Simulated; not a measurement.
# GaFe3: the cost of one run

Computed with an electronic-structure code (DFT, PBE, PAW with the program's default frozen-core files, scalar-relativistic, unless a step's input says otherwise).

### Step 1. The structure to begin with

It takes space group Pm-3m (No. 221, cubic). Conventional cell: a = 3.701 Å, b = 3.701 Å, c = 3.701 Å, α = 90.00°, β = 90.00°, γ = 90.00°. Around Ga (site symmetry m-3m) lie 12 Fe at 2.62 Å. Fe (site symmetry 4/mmm) has 4 Ga at 2.62 Å and 8 Fe at 2.62 Å as nearest neighbours.

As a file:

```cif
data_structure
_symmetry_space_group_name_H-M 'P 1'
_symmetry_Int_Tables_number 1
_cell_length_a 3.7010
_cell_length_b 3.7010
_cell_length_c 3.7010
_cell_angle_alpha 90.000
_cell_angle_beta 90.000
_cell_angle_gamma 90.000
_cell_volume 50.69
loop_
_atom_site_label
_atom_site_type_symbol
_atom_site_fract_x
_atom_site_fract_y
_atom_site_fract_z
_atom_site_occupancy
Ga1 Ga 0.00000 0.00000 0.00000 1
Fe1 Fe 0.00000 0.50000 0.50000 1
Fe2 Fe 0.50000 0.00000 0.50000 1
Fe3 Fe 0.50000 0.50000 0.00000 1
```

In patterns such as +-, the signs follow the magnetic atoms in the order of the input.

Atoms are numbered in the order of the input: Ga1, Fe2, Fe3, Fe4.

### Step 2. Parallel moments, PAW

Input file input.yaml:

```yaml
crystal:
  lattice:
    - [3.701, 0.0, 0.0]
    - [0.0, 3.701, 0.0]
    - [0.0, 0.0, 3.701]
  atoms:
    - { symbol: Ga, position: [0.0, 0.0, 0.0] }
    - { symbol: Fe, position: [0.0, 0.5, 0.5], spin: 3.0 }
    - { symbol: Fe, position: [0.5, 0.0, 0.5], spin: 3.0 }
    - { symbol: Fe, position: [0.5, 0.5, 0.0], spin: 3.0 }
magnetization:
  spin_polarized: true
kpoints:
  mp_grid: { grid: [9, 9, 9] }
scf:
  occupations: { method: fermi_dirac, width: 0.03 }
  lower_state_search: "off"
hamiltonian:
  xc: pbe
  pseudopotentials: { kind: paw }
output:
  forces: true
  stress: true
  eigenvalues: true
  write_density: true
  write_potential: true
  elf: true
  volumetric_format: npy
```

The run is started by

```bash
$ dft run input.yaml --threads 2 --pin off --max-ram 6144MiB --backend cpu --events-out ev --progress --plain --runs-dir out
```

Q: Estimate wall time and peak memory on 2 threads of Arm Neoverse V1, shared host.

About 8.5 s, with a peak of 0.4 GiB.
